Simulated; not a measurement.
# CoTe2Pt: the cost of one run

Method: DFT PBE, scalar-relativistic, plane waves, PAW.

1 further run of the same task is left out (set aside as unsound or not needed).

## (1) Starting point

It takes space group R-3m (No. 166, trigonal). Conventional cell: a = 2.855 Å, b = 2.855 Å, c = 17.883 Å, α = 90.00°, β = 90.00°, γ = 120.00°. Around Co (site symmetry -3m) lie 6 O at 1.91 Å. Pt (site symmetry -3m) has 2 O at 2.01 Å as nearest neighbours. O (site symmetry 3m) is surrounded by 3 Co at 1.91 Å and 1 Pt at 2.01 Å.

As a file:

```xyz
4
Lattice="1.4274 0.8241 5.9611 -1.4274 0.8241 5.9611 0.0000 -1.6482 5.9611" Properties=species:S:1:pos:R:3 pbc="T T T"
Co    0.0000    0.0000    8.9416
Pt    0.0000    0.0000    0.0000
O     0.0000    0.0000   15.8741
O     0.0000    0.0000    2.0091
```

It goes back to an entry of the Materials Project.

It is the result of an earlier relaxation at this level (volume 10.52 Å³/atom; gap on the mesh: none (metal)).

## (2) O → Te: the starting cell

CoTe2Pt starts from the relaxed positions of CoPtO2, with all lengths scaled by 1.227, a guess from tabulated radii. Atoms that may carry a moment start with parallel spins.

## (3) Probe: one point at the start (CoTe2Pt)

The input, input.yaml:

```yaml
crystal:
  lattice:
    - [1.7515363257, 1.0112499691, 7.3147632313]
    - [-1.7515363257, 1.0112499691, 7.3147632313]
    - [0.0, -2.0224999382, 7.3147632313]
  atoms:
    - { symbol: Co, position: [0.5, 0.5, 0.5], spin: 3.0 }
    - { symbol: Pt, position: [0.0, 0.0, 0.0] }
    - { symbol: Te, position: [0.8876528272, 0.8876528272, 0.8876528272] }
    - { symbol: Te, position: [0.1123471728, 0.1123471728, 0.1123471728] }
basis:
  ecutwfc: 420
kpoints:
  mp_grid: { grid: [6, 6, 6] }
hamiltonian:
  xc: pbe
scf:
  occupations: { method: gaussian, width: 0.1 }
  lower_state_search: "off"
output:
  forces: true
  stress: true
  eigenvalues: true
  populations: true
magnetization:
  spin_polarized: true
```

Run with:

```bash
$ dft run input.yaml --threads 1 --pin off --max-ram 2560MiB --backend cpu --events-out ev --progress --plain --runs-dir out
```

Q: Estimate wall time and peak memory on 1 thread of Intel Xeon 6975P-C (Granite Rapids), shared host.

About 16 s, with a peak of 0.49 GiB.
